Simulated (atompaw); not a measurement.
# Cm: generating and testing a PAW (atompaw) potential

Task: generate the file, and judge it by its logarithmic derivatives, its ghosts and its cutoff.

The numbers are computed with atompaw 4.2.0.5 (PBE, scalar-relativistic, spin-unpolarised reference atom).

## Step 1: Starting point

Typed settings, in words:

* element: curium (Cm, Z = 96)
* type: PAW
* frozen core: [Xe] 4f14 5d10 6s2
* valence charge: 16
* reference configuration: 5f7 6p6 6d2 7s1 7p0
* partial waves: 7s (bound): rc 3.00 bohr; 7s channel at 1.5 Ry: rc 2.95 bohr; 6p (bound): rc 1.85 bohr; 7p (bound, empty): rc 3.00 bohr; 6d (bound): rc 3.00 bohr; 6d channel at 0.85 Ry: rc 3.00 bohr; 5f (bound): rc 1.10 bohr; 5f channel at 0.05 Ry: rc 1.10 bohr
* local potential: bessel scheme, radius 2.95 bohr
* core correction: smooth core density matched at 1.85 bohr
* augmentation charge: besselshape compensation charge, radius 2.25 bohr; PAW radius 3.00 bohr; waves and projectors: custom rrkj vanderbiltortho

## Step 2: The generation run

File Cm.input:

```
Cm 96
GGA-PBE scalarrelativistic loggrid 2001 logderivrange -4 5 226
7 7 6 5 0 0
7 0 1
7 1 0
6 2 2
5 3 7
0 0 0
c
c
c
c
c
c
v
c
c
c
c
v
v
c
c
c
v
c
v
3
3.00 2.25 2.95 1.85
y
1.5
n
n
y
0.85
n
y
0.05
n
custom rrkj vanderbiltortho besselshape
bessel
3.00
2.95
1.85
3.00
3.00
3.00
1.10
1.10
PWSCFOUT
UPFDX 0.0125d0 UPFXMIN -7.d0 UPFZMESH 96.d0
END
```

Command:

```
atompaw < Cm.input > Cm.log
```

What the program wrote to the file Cm (summary file):

```text
 Completed calculations for Cm (AE)

 Exchange-correlation type: GGA, Perdew-Burke-Ernzerhof

 Radial integration grid is logarithmic 
 r0 =   7.2470609E-05 h =   6.9571785E-03   n =      2001 rmax =   8.0000000E+01

 Scalar relativistic calculation

 AEatom converged in  38 iterations
   nz     =  96.00
   delta  =       4.184566818356E-15

 All Electron Orbital energies:         
  n  l      occupancy      energy
  1  0      2.0000000E+00 -9.4802417E+03
  2  0      2.0000000E+00 -1.8021408E+03
  3  0      2.0000000E+00 -4.6138761E+02
  4  0      2.0000000E+00 -1.2065953E+02
  5  0      2.0000000E+00 -2.7461011E+01
  6  0      2.0000000E+00 -4.0628994E+00
  7  0      1.0000000E+00 -3.1418328E-01
  2  1      6.0000000E+00 -1.4717214E+03
  3  1      6.0000000E+00 -3.7068411E+02
  4  1      6.0000000E+00 -9.1112828E+01
  5  1      6.0000000E+00 -1.8138580E+01
  6  1      6.0000000E+00 -1.8560357E+00
  7  1      0.0000000E+00 -7.7615701E-02
  3  2      1.0000000E+01 -2.9761433E+02
  4  2      1.0000000E+01 -6.3322016E+01
  5  2      1.0000000E+01 -8.8433964E+00
  6  2      2.0000000E+00 -1.2084419E-01
  4  3      1.4000000E+01 -3.4516625E+01
  5  3      7.0000000E+00 -4.4609119E-01

 Total energy
   Total                    :   -62451.13747585574311

 ---
 Completed calculations for Cm (SC)

 Exchange-correlation type: GGA, Perdew-Burke-Ernzerhof

 Radial integration grid is logarithmic 
 r0 =   7.2470609E-05 h =   6.9571785E-03   n =      2001 rmax =   8.0000000E+01

 Scalar relativistic calculation

 SCatom converged in   4 iterations
   nz     =  96.00
   delta  =       1.236609655108E-15

 Valence Electron Orbital energies:         
  n  l      occupancy      energy
   7  0      1.0000000E+00 -3.1418328E-01
   6  1      6.0000000E+00 -1.8560357E+00
   7  1      0.0000000E+00 -7.7615697E-02
   6  2      2.0000000E+00 -1.2084419E-01
   5  3      7.0000000E+00 -4.4609119E-01

 Total energy
   Total                    :   -62451.13747586240061
   Valence                  :    -1137.16145726059267

 PAW parameters: 
       lmax =            3
         rc =    3.0197452301138257     
        irc =         1530
   rc_shape =    2.2545780212826245     
    rc_vloc =    2.9573701934438925     
    rc_core =    1.8555013219143190     
   Vloc: truncated form - Vps(r)=A.sin(qr)/r for r<rc
   Projector type: RRKJ pseudization + Vanderbilt ortho.
   Bessel compensation charge shape zeroed at   2.2546E+00

 Number of basis functions     8
 No.   n  nodes  l      Energy         Cp coeff         Occ
  1    7    6    0   -0.3141833E+00  0.9324880E+02  0.1000000E+01
  2  999    7    0    0.1500000E+01  0.1081905E+01  0.0000000E+00
  3    6    4    1   -0.1856036E+01 -0.1193398E+01  0.6000000E+01
  4    7    5    1   -0.7761570E-01 -0.6003998E+01  0.0000000E+00
  5    6    3    2   -0.1208442E+00 -0.3289345E+02  0.2000000E+01
  6  999    4    2    0.8500000E+00 -0.5924900E-01  0.0000000E+00
  7    5    1    3   -0.4460912E+00 -0.6201247E+01  0.7000000E+01
  8  999    2    3    0.5000000E-01 -0.6908682E+01  0.0000000E+00

 Eigenvalues of overlap operator (in the basis of projectors):
    1        6.54650235E-03
    2        1.10412804E-02
    3        5.99047656E-02
    4        7.02950489E-01
    5        3.62071169E+01
    6        3.79178133E+01
    7        4.45341318E+01
    8        3.80272648E+02

 Orbital leakage outside PAW augmentation regions
   orb  is_core?  %out_of_sphere
   1 0    T           0.00
   2 0    T           0.00
   3 0    T          -0.00
   4 0    T           0.00
   5 0    T           0.00
   6 0    T           0.20
   7 0    F          72.57
   2 1    T           0.00
   3 1    T           0.00
   4 1    T          -0.00
   5 1    T           0.00
   6 1    F           2.61
   7 1    F          95.42
   3 2    T          -0.00
   4 2    T           0.00
   5 2    T           0.00
   6 2    F          49.51
   4 3    T           0.00
   5 3    F           1.60

 Summary of PAW energies
   Total valence energy     :  -1137.15793781122011
   Smooth energy            :    194.04784564237565
   One center               :  -1331.20578345359581
   Smooth kinetic           :    117.39736660144044
   Vloc energy              :     71.89355704580963
   Smooth exch-corr         :    -24.09008945478564
   One-center xc            :   -995.96711704855966
```

Run time: 15 s. Hardware: 1 thread of Intel Xeon Platinum 8559C, shared host.

Partial waves on a coarse radial grid (AE all-electron, PS pseudo):

| r (bohr) | 7p AE | 7p PS |
| --- | --- | --- |
| 0.115 | -0.0470 | 0.0120 |
| 0.231 | 0.0671 | 0.0471 |
| 0.346 | 0.0157 | 0.1016 |
| 0.462 | -0.0774 | 0.1711 |
| 0.577 | -0.1016 | 0.2480 |
| 0.692 | -0.0630 | 0.3258 |
| 0.808 | 0.0040 | 0.3980 |
| 0.923 | 0.0704 | 0.4571 |
| 1.038 | 0.1227 | 0.4986 |
| 1.154 | 0.1563 | 0.5193 |
| 1.269 | 0.1712 | 0.5173 |
| 1.385 | 0.1702 | 0.4932 |
| 1.500 | 0.1567 | 0.4498 |
| 1.615 | 0.1339 | 0.3906 |
| 1.731 | 0.1044 | 0.3196 |
| 1.846 | 0.0710 | 0.2432 |
| 1.962 | 0.0349 | 0.1649 |
| 2.077 | -0.0018 | 0.0903 |
| 2.192 | -0.0386 | 0.0217 |
| 2.308 | -0.0749 | -0.0393 |
| 2.423 | -0.1096 | -0.0912 |
| 2.538 | -0.1428 | -0.1349 |
| 2.654 | -0.1744 | -0.1719 |
| 2.769 | -0.2038 | -0.2034 |
| 2.885 | -0.2315 | -0.2315 |
| 3.000 | -0.2569 | -0.2569 |

## Step 3: Does it scatter like the atom?

Taken from the files of the generation run. The phase is arctan(r·u′/u) with u = r·R, unwrapped, with energies in Ry. A pole is an energy at which the radial function vanishes at the test radius. The pseudo phase is shifted by a multiple of π to meet the all-electron one at the reference energy. Levels narrower than the energy grid can be missing from the poles. The last column is the largest difference on the grid between −1 and +1 Ry.

```tsv
channel	radius (bohr)	reference (Ry)	poles AE	poles PS	window around the reference with phases within 0.05 rad (Ry)	largest difference near zero (rad)
s	3.02	-0.31	2.05	2.04, 3.33	-3.9 to 3.2	0.001
p	3.02	-0.08	-1.69, 3.86	-1.69, 4.27	the whole range	0.010
d	3.02	-0.12	0.78	0.78	the whole range	0.000
f	3.02	-0.45	-0.39, 3.74	-0.39, 3.97	below 4.9	0.001
```

Phases (rad) along the scan:

| E (Ry) | p AE | p PS | d AE | d PS |
| --- | --- | --- | --- | --- |
| -4.00 | 1.383 | 1.383 | 1.400 | 1.400 |
| -3.52 | 1.363 | 1.363 | 1.387 | 1.387 |
| -3.04 | 1.332 | 1.333 | 1.371 | 1.371 |
| -2.56 | 1.267 | 1.268 | 1.350 | 1.350 |
| -2.08 | 0.793 | 0.795 | 1.321 | 1.321 |
| -1.60 | -1.632 | -1.631 | 1.274 | 1.274 |
| -1.12 | -1.761 | -1.761 | 1.188 | 1.188 |
| -0.64 | -1.840 | -1.839 | 0.949 | 0.949 |
| -0.16 | -1.939 | -1.939 | -0.368 | -0.368 |
| 0.32 | -2.128 | -2.127 | -1.371 | -1.371 |
| 0.80 | -2.649 | -2.639 | -1.575 | -1.575 |
| 1.28 | -3.777 | -3.745 | -1.677 | -1.677 |
| 1.76 | -4.316 | -4.294 | -1.766 | -1.766 |
| 2.24 | -4.506 | -4.487 | -1.888 | -1.888 |
| 2.72 | -4.599 | -4.581 | -2.147 | -2.147 |
| 3.20 | -4.657 | -4.638 | -3.027 | -3.032 |
| 3.68 | -4.699 | -4.676 | -4.104 | -4.107 |
| 4.16 | -4.733 | -4.706 | -4.419 | -4.421 |
| 4.64 | -4.765 | -4.731 | -4.543 | -4.544 |

## Step 4: Plane-wave convergence, by spherical Bessel functions

This step uses the generator's waves and projectors in a separate script. Basis: spherical Bessel functions vanishing at 20 bohr, q² up to the cutoff; potential fixed at the reference.

All-electron valence levels (Ry): 7s -0.3142, 6p -1.8560, 7p -0.0776, 6d -0.1208, 5f -0.4461. The lowest levels of each channel (Ry) by cutoff; the last column sums, over occupied levels, occupation times the distance from the level at 400 Ry. A positive value at high cutoff is not a bound level.

| cutoff (Ry) | s #1 | p #1 | p #2 | d #1 | f #1 | Σ f·Δε (mRy) |
| --- | --- | --- | --- | --- | --- | --- |
| 8 | -0.3141 | -1.7805 | -0.0548 | -0.1174 | 0.0888 | 4204.8 |
| 15 | -0.3142 | -1.8464 | -0.0772 | -0.1207 | 0.0887 | 3802.2 |
| 25 | -0.3142 | -1.8558 | -0.0775 | -0.1208 | 0.0887 | 3745.6 |
| 40 | -0.3142 | -1.8559 | -0.0775 | -0.1208 | 0.0886 | 3744.4 |
| 55 | -0.3142 | -1.8560 | -0.0775 | -0.1209 | 0.0864 | 3728.2 |
| 80 | -0.3142 | -1.8560 | -0.0775 | -0.1209 | -0.3702 | 532.1 |
| 110 | -0.3142 | -1.8560 | -0.0775 | -0.1209 | -0.4437 | 17.7 |
| 160 | -0.3142 | -1.8560 | -0.0775 | -0.1209 | -0.4455 | 5.1 |
| 230 | -0.3142 | -1.8560 | -0.0775 | -0.1209 | -0.4460 | 1.1 |
| 260 | -0.3142 | -1.8560 | -0.0775 | -0.1209 | -0.4461 | 0.4 |
| 350 | -0.3142 | -1.8560 | -0.0775 | -0.1209 | -0.4462 | 0.1 |
| 400 | -0.3142 | -1.8560 | -0.0775 | -0.1209 | -0.4462 | 0.0 |

The sum stays within 10 mRy from 160 Ry and within 1 mRy from 260 Ry. The sum leaves out empty levels, which can need more. Ghost test: no level below the all-electron spectrum of its channel (s, p, d, f tested).

## Step 5: Outcome

```
                                                quantity                                      value
               cutoffs for 10 and 1 mRy, occupied levels                          160 Ry and 260 Ry
                                            bound ghosts                                 none found
largest phase difference near zero energy, channels read                                  0.010 rad
         lowest eigenvalue of the overlap (Bessel basis)                                  0.011 (p)
        share of valence orbitals outside the PAW sphere  7s 73 %, 6p 3 %, 7p 95 %, 6d 50 %, 5f 2 %
                                                UPF file                                    written
```

In words: By its cutoff, 160 Ry for the looser tolerance, it is very hard. The slowest occupied level is 5f: taken alone it needs 160 Ry to come within 1 mRy, against 25 Ry for 6p. The Bessel-basis test finds no level below the valence levels. Near zero energy the phases of the channels with partial waves agree within 0.010 rad. All of this concerns the isolated atom, not yet a solid.
